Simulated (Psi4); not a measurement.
**A workflow on BiH3 (SMILES [H][Bi]([H])[H])**

Aim: a structure relaxation (singlet BiH3, SVWN-RPA/def2-SVP), then the energy (doublet [BiH3]+, USVWN-RPA/def2-SVP), then a geometry optimisation (doublet [BiH3]+, USVWN-RPA/def2-SVP), then a single-point energy (singlet BiH3, SVWN-RPA/def2-SVP) of BiH3 and its partners. 

Program for the calculation: Psi4 1.11.

## (1) The molecule

BiH3: 4 atoms, total charge 0, spin state singlet. SMILES: `[H][Bi]([H])[H]`. Geometry: a GFN2-xTB relaxation, a rough one for these elements and not checked as a minimum. The run starts from this shape.

Bond lengths: Bi1–H2 1.772 Å, Bi1–H3 1.770 Å, Bi1–H4 1.770 Å. Angles: H2–Bi1–H3 88.7°, H2–Bi1–H4 88.4°, H3–Bi1–H4 88.7°.

## (2) A geometry optimisation at SVWN-RPA/def2-SVP (density fitting, core potential) (run 1)

Contents of bih3.xyz:

```xyz
4
BiH3
Bi    -0.006430     0.007130     0.784890
H      1.429510    -0.031540    -0.252160
H     -0.690130     1.249460    -0.274380
H     -0.732940    -1.225060    -0.258360
```

Contents of bih3.py:

```python
import psi4

psi4.set_memory('1600 MB')
psi4.set_num_threads(1)
psi4.set_output_file('bih3.out', False)

with open('bih3.xyz') as f:
    atoms = ''.join(f.readlines()[2:])
molecule = psi4.geometry('0 1\n' + atoms + '')

psi4.set_options({
    'reference': 'rks',
})

e, wfn = psi4.optimize("svwn/def2-SVP", return_wfn=True)
print('E =', round(e, 9))
molecule.save_xyz_file('final.xyz', False)
```

Started as:

```
python bih3.py
```

bih3.out:

```text
Psi4 1.11 release

gradient() will perform analytic gradient computation.

   => Loading Basis Set <=

    Name: DEF2-SVP
    Role: ORBITAL
    Keyword: BASIS

    !!!  WARNING: ECP capability is in beta. Please check occupations closely.  !!!

         ---------------------------------------------------------
                                   SCF
                              RKS Reference
                        1 Threads,   1525 MiB Core
         ---------------------------------------------------------

  ==> Geometry <==

    Molecular point group: c1
    Full point group: C1

    Geometry (in Angstrom), charge = 0, multiplicity = 1:

[... 192 lines left out ...]
  @DF-RKS Final Energy:  -216.58852118758219
[... 282 lines left out ...]
   @DF-RKS iter   0:  -216.56897813881946   -2.16569e+02   1.93601e-03
[... 46 lines left out ...]
 Dipole X            :         -0.0402406            0.0381052           -0.0021354
[... 196 lines left out ...]
  Energy and wave function converged.
[... 223 lines left out ...]
                           Total Energy        Delta E     RMS |[F,P]|
[... 47 lines left out ...]
 Dipole Y            :          0.0434383           -0.0408705            0.0025678
[... 210 lines left out ...]
    Nuclear Repulsion Energy =             20.8941945197586811
[... 210 lines left out ...]
   @DF-RKS iter   2:  -216.58919820334899   -4.08036e-09   1.01391e-06 DIIS
[... 153 lines left out ...]
	Measures of convergence in internal coordinates in au.
[... 3 lines left out ...]
	----------------------------------------------------------------------------------------------
	   Step    Total Energy     Delta E     Max Force     RMS Force      Max Disp      RMS Disp
	----------------------------------------------------------------------------------------------
	  Convergence Criteria     1.00e-06 *    3.00e-04 *             o    1.20e-03 *             o
	----------------------------------------------------------------------------------------------
	     6    -216.58919820    1.94e-07 *    5.87e-05 *    3.16e-05 o    3.36e-04 *    1.96e-04 o  ~
	----------------------------------------------------------------------------------------------

Next Geometry in Ang
	Fragment 1 (Ang)

	   Bi  -0.0001862263   0.0002325932   0.0149817459
	    H   1.4683614296  -0.0343161074  -1.0279990089
	    H  -0.6997192324   1.2720234463  -1.0523064709
	    H  -0.7479611258  -1.2588130338  -1.0345044274

    Final optimized geometry and variables:
    Molecular point group: c1
    Full point group: C1

    Geometry (in Angstrom), charge = 0, multiplicity = 1:

    BI          -0.000099317028     0.000101150041     0.015021617300
    H            1.468477311736    -0.034047432107    -1.027969837200
    H           -0.699626973360     1.271767051892    -1.052392433178
    H           -0.748256176235    -1.258693871526    -1.034487508198

[set-up sections that repeat, and orbital energies of the middle runs, are left out above]
```

On the terminal:

```text
Optimizer: Optimization complete!
E = -216.589198205
```

Wall time 6.6 s (1 thread of Intel Xeon 6975P-C (Granite Rapids), shared host); peak memory 0.27 GiB.

The path in brief:

| step | energy from the first frame kept (eV) | largest force (eV/Å) |
| --- | --- | --- |
| 0 | 0.0000 | 0.6023 |
| 1 | -0.0153 | 0.3040 |
| 2 | -0.0182 | 0.0643 |
| 3 | -0.0183 | 0.0423 |
| 4 | -0.0184 | 0.0089 |
| 5 | -0.0184 | 0.0020 |

After the run. Bond lengths: Bi1–H2 1.802 Å, Bi1–H3 1.802 Å, Bi1–H4 1.802 Å. Angles: H2–Bi1–H3 89.2°, H2–Bi1–H4 89.3°, H3–Bi1–H4 89.2°.

## (3) The doublet cation: the energy at USVWN-RPA/def2-SVP (density fitting, core potential) (run 2)

Contents of bih3.inp:

```
memory 1.6 GB

molecule geom {
  1 2
  Bi
  H 1 r2
  H 1 r3 2 a3
  H 1 r4 2 a4 3 d4

  r2 = 1.801587
  r3 = 1.801623
  a3 = 89.24856
  r4 = 1.801603
  a4 = 89.31348
  d4 = 89.25243
  symmetry c1
}

set globals {
  basis     def2-SVP
  reference uks
}

energy_value, wavefunction = energy("svwn", return_wfn=True)
```

Started as:

```
psi4 -i bih3.inp -o bih3.out -n 1
```

bih3.out:

```text
Psi4 1.11 release

   => Loading Basis Set <=

    Name: DEF2-SVP
    Role: ORBITAL
    Keyword: BASIS

    !!!  WARNING: ECP capability is in beta. Please check occupations closely.  !!!

         ---------------------------------------------------------
                                   SCF
                              UKS Reference
                        1 Threads,   1525 MiB Core
         ---------------------------------------------------------

  ==> Geometry <==

    Molecular point group: c1
    Full point group: C1

    Geometry (in Angstrom), charge = 1, multiplicity = 2:

[... 149 lines left out ...]
   @DF-UKS iter SAD:  -214.84356323951718   -2.14844e+02   0.00000e+00
[... 2 lines left out ...]
   @DF-UKS iter   3:  -216.19057003126653   -5.63098e-02   1.76054e-03 DIIS/ADIIS
[... 2 lines left out ...]
   @DF-UKS iter   6:  -216.19729521929366   -1.34209e-04   8.59918e-06 DIIS
[... 2 lines left out ...]
   @DF-UKS iter   9:  -216.19729535869479   -4.85480e-08   8.57285e-07 DIIS
[... 10 lines left out ...]
   @S^2 Expected:                7.500000000E-01
[... 2 lines left out ...]
   @S   Observed:                5.000000000E-01
[... 47 lines left out ...]
    Nuclear Repulsion Energy =             20.8941642209282534
[... 2 lines left out ...]
    DFT Exchange-Correlation Energy =     -18.0651976289823111
[... 2 lines left out ...]
    Total Energy =                       -216.1972953586947881
[... 1 line left out ...]
  UHF NO Occupations:
  HONO-2 :   11  A 1.9998414
  HONO-1 :   12  A 1.9998401
  HONO-0 :   13  A 1.0000000
  LUNO+0 :   14  A 0.0001599
  LUNO+1 :   15  A 0.0001586
  LUNO+2 :   16  A 0.0001218
  LUNO+3 :   17  A 0.0000101

Computation Completed

Properties will be evaluated at   0.000000,   0.000000,   0.000000 [a0]

Properties computed using the SCF density matrix

 Multipole Moments:

 ------------------------------------------------------------------------------------
     Multipole            Electronic (a.u.)      Nuclear  (a.u.)        Total (a.u.)
 ------------------------------------------------------------------------------------

 L = 1.  Multiply by 2.5417464519 to convert [e a0] to [Debye]
 Dipole X            :         -2.8832076            2.9832711            0.1000635
 Dipole Y            :         -2.9215269            3.0224424            0.1009155
 Dipole Z            :         -2.9560142            3.0585945            0.1025803
 Magnitude           :                                                    0.1752694

 ------------------------------------------------------------------------------------

	total time  =          1 seconds =       0.02 minutes

    Psi4 run time: 0:00:01.36
```

Wall time 2.1 s (1 thread of Intel Xeon 6975P-C (Granite Rapids), shared host); peak memory 0.22 GiB.

## (4) The doublet cation: a geometry optimisation at USVWN-RPA/def2-SVP (density fitting, core potential) (run 3)

Contents of calc.in:

```
memory 1600 mb

molecule molecule1 {
  1 2
  Bi    -0.006407     0.007096     0.784987
  H      1.462170    -0.027053    -0.258005
  H     -0.705935     1.278761    -0.282427
  H     -0.754564    -1.251699    -0.264522
  symmetry c1
}

set basis def2-SVP
set reference uks

e_tot, wfn = optimize('svwn', return_wfn=True)
```

Started as:

```
psi4 -n 1 calc.in calc.out
```

calc.out (excerpt; [...] marks lines left out):

```text
[...]
    !!!  WARNING: ECP capability is in beta. Please check occupations closely.  !!!
[...]
   @DF-UKS iter   0:  -216.20073635113820   -2.16201e+02   6.28371e-05
[...]
   @S^2 Observed:                7.508806709E-01
[...]
   @DF-UKS iter   6:  -216.21285431708748   -7.93733e-10   8.39298e-08 DIIS
[...]
    Final optimized geometry and variables:
    Molecular point group: c1
    Full point group: C1
    Geometry (in Angstrom), charge = 1, multiplicity = 2:
    BI          -0.000122116053     0.000155189248     0.008664206459
    H            1.676969450702    -0.039049346178    -0.578162856174
    H           -0.799787386260     1.450304402612    -0.636345205566
    H           -0.851860346194    -1.443434760203    -0.582082879946
    Psi4 run time: 0:00:28.08
[...]
```

On the terminal:

```text
Optimizer: Optimization complete!
```

It took 29 s on 1 thread of Intel Xeon 6975P-C (Granite Rapids), shared host; peak memory 0.28 GiB.

Step by step:

| step | energy from the first frame kept (eV) | largest force (eV/Å) |
| --- | --- | --- |
| 0 | 0.0000 | 2.0242 |
| 1 | 0.0077 | 2.1278 |
| 2 | -0.0142 | 1.9716 |
| 3 | -0.0121 | 1.9549 |
| 4 | -0.0230 | 1.9449 |
| 5 | -0.0489 | 1.9216 |
| 6 | -0.0745 | 1.8950 |
| 7 | -0.0913 | 1.9338 |
| 8 | -0.1059 | 1.9297 |
| 9 | -0.1520 | 2.0227 |
| 10 | -0.1728 | 2.5148 |
| 11 | -0.2073 | 2.4049 |
| 12 | -0.2907 | 2.1106 |
| 13 | -0.3961 | 1.5344 |
| 14 | -0.4169 | 1.2603 |
| 15 | -0.4234 | 1.2027 |
| 16 | -0.4851 | 0.9447 |
| 17 | -0.5928 | 0.2410 |
| 18 | -0.6050 | 0.0887 |
| 19 | -0.6065 | 0.0560 |
| 20 | -0.6066 | 0.0125 |
| 21 | -0.6067 | 0.0058 |

After the run. Bond lengths: Bi1–H2 1.777 Å, Bi1–H3 1.777 Å, Bi1–H4 1.777 Å. Angles: H2–Bi1–H3 108.8°, H2–Bi1–H4 108.9°, H3–Bi1–H4 109.1°.

## (5) The energy at SVWN-RPA/def2-SVP (density fitting, core potential) (run 4)

Contents of bih3.xyz:

```xyz
4
BiH3
Bi    -0.006430     0.007150     0.778630
H      1.670662    -0.032055     0.191803
H     -0.806095     1.457299     0.133620
H     -0.858168    -1.436440     0.187883
```

Contents of job.py:

```python
import psi4

psi4.set_memory(1600000000)
psi4.set_num_threads(1)
psi4.core.set_output_file('run.log', False)

with open('bih3.xyz') as f:
    atoms = ''.join(f.readlines()[2:])
mol = psi4.geometry('0 1\n' + atoms + '')

options = {'basis': 'def2-SVP'}
psi4.set_options(options)

e_tot = psi4.energy('svwn')
print('E =', round(e_tot, 9))
for k, v in sorted(psi4.core.scalar_variables().items()):
    print(f'{k:45s} {v:18.10f}')
```

Started as:

```
python job.py
```

run.log:

```text
=> Loading Basis Set <=

    Name: DEF2-SVP
    Role: ORBITAL
    Keyword: BASIS

    !!!  WARNING: ECP capability is in beta. Please check occupations closely.  !!!

         ---------------------------------------------------------
                                   SCF
                              RKS Reference
                        1 Threads,   1525 MiB Core
         ---------------------------------------------------------

  ==> Geometry <==

    Molecular point group: c1
    Full point group: C1

    Geometry (in Angstrom), charge = 0, multiplicity = 1:

[... 92 lines left out ...]
    Weights Tolerance      =       1.00E-15
[... 56 lines left out ...]
   @DF-RKS iter SAD:  -214.83438474179044   -2.14834e+02   0.00000e+00
[... 1 line left out ...]
   @DF-RKS iter   2:  -216.40557589261675    2.65773e-02   1.25307e-02 DIIS/ADIIS
[... 1 line left out ...]
   @DF-RKS iter   4:  -216.56319589332730   -5.49793e-04   3.34854e-04 DIIS/ADIIS
[... 1 line left out ...]
   @DF-RKS iter   6:  -216.56340650041415   -1.58419e-06   1.87776e-05 DIIS
[... 1 line left out ...]
   @DF-RKS iter   8:  -216.56340711891630   -2.23952e-08   2.46946e-07 DIIS
[... 27 lines left out ...]
    Final Occupation by Irrep:
[... 5 lines left out ...]
  @DF-RKS Final Energy:  -216.56340711891630

   => Energetics <=

    Nuclear Repulsion Energy =             21.0941296901394217
    One-Electron Energy =                -416.7813709440573575
    Two-Electron Energy =                 197.4821156684676851
    DFT Exchange-Correlation Energy =     -18.3582815334660694
    Empirical Dispersion Energy =           0.0000000000000000
    VV10 Nonlocal Energy =                  0.0000000000000000
    Total Energy =                       -216.5634071189163024

Computation Completed

Properties will be evaluated at   0.000000,   0.000000,   0.000000 [a0]

Properties computed using the SCF density matrix

 Multipole Moments:

 ------------------------------------------------------------------------------------
     Multipole            Electronic (a.u.)      Nuclear  (a.u.)        Total (a.u.)
 ------------------------------------------------------------------------------------

 L = 1.  Multiply by 2.5417464519 to convert [e a0] to [Debye]
 Dipole X            :         -0.0428041            0.0425450           -0.0002591
 Dipole Y            :          0.0531804           -0.0540669           -0.0008865
 Dipole Z            :          2.9884465           -3.0184871           -0.0300406
 Magnitude           :                                                    0.0300548

 ------------------------------------------------------------------------------------

	total time  =          1 seconds =       0.02 minutes
```

The script printed:

```text
E = -216.563407119
CURRENT ENERGY                                   -216.5634071189
CURRENT REFERENCE ENERGY                         -216.5634071189
DD SOLVATION ENERGY                                 0.0000000000
DFT FUNCTIONAL TOTAL ENERGY                      -216.5634071189
DFT TOTAL ENERGY                                 -216.5634071189
DFT VV10 ENERGY                                     0.0000000000
DFT XC ENERGY                                     -18.3582815335
GRID ELECTRONS ALPHA                               13.0000001680
GRID ELECTRONS BETA                                13.0000001680
GRID ELECTRONS TOTAL                               26.0000003359
NUCLEAR REPULSION ENERGY                           21.0941296901
ONE-ELECTRON ENERGY                              -416.7813709441
PCM POLARIZATION ENERGY                             0.0000000000
PE ENERGY                                           0.0000000000
SCF ITERATION ENERGY                             -216.5634071189
SCF ITERATIONS                                      8.0000000000
SCF TOTAL ENERGY                                 -216.5634071189
TWO-ELECTRON ENERGY                               197.4821156685
XC GRID RADIAL POINTS                              75.0000000000
XC GRID SPHERICAL POINTS                          302.0000000000
XC GRID TOTAL POINTS                            86335.0000000000
```

Run time: 1.8 s. Hardware: 1 thread of Intel Xeon 6975P-C (Granite Rapids), shared host; peak memory 0.23 GiB.

## (6) Outcome

| quantity | value |
| --- | --- |
| run 1, SVWN-RPA/def2-SVP: total energy at the end | -216.58920 Eh |
| run 1, SVWN-RPA/def2-SVP: dipole moment | 0.77 D |
| run 1, SVWN-RPA/def2-SVP: HOMO energy | -7.27 eV |
| run 1, SVWN-RPA/def2-SVP: LUMO energy | -1.38 eV |
| run 1, SVWN-RPA/def2-SVP: HOMO–LUMO gap | 5.90 eV |
| doublet cation, run 2: total energy | -216.19730 Eh |
| doublet cation, run 2: HOMO energy (highest over α and β) | -14.81 eV |
| doublet cation, run 2: LUMO energy (lowest over α and β) | -14.08 eV |
| doublet cation, run 2: ⟨S²⟩ | 0.751 |
| doublet cation, run 3: total energy at the end | -216.21959 Eh |
| doublet cation, run 3: HOMO energy (highest over α and β) | -13.45 eV |
| doublet cation, run 3: LUMO energy (lowest over α and β) | -12.69 eV |
| doublet cation, run 3: ⟨S²⟩ | 0.750 |
| run 4, SVWN-RPA/def2-SVP: total energy | -216.56341 Eh |
| run 4, SVWN-RPA/def2-SVP: dipole moment | 0.08 D |
| run 4, SVWN-RPA/def2-SVP: HOMO energy | -6.04 eV |
| run 4, SVWN-RPA/def2-SVP: LUMO energy | -2.15 eV |
| run 4, SVWN-RPA/def2-SVP: HOMO–LUMO gap | 3.89 eV |
| adiabatic ionisation energy (to the doublet cation, no zero-point term) | 10.058 eV |

The adiabatic ionisation energy (to the doublet cation, no zero-point term) is 10.06 eV (232 kcal/mol). The optimisation (run 1, SVWN-RPA/def2-SVP) took 6 steps and changed the energy by -0.018 eV. The optimisation (doublet cation, run 3) took 22 steps and changed the energy by -0.607 eV.
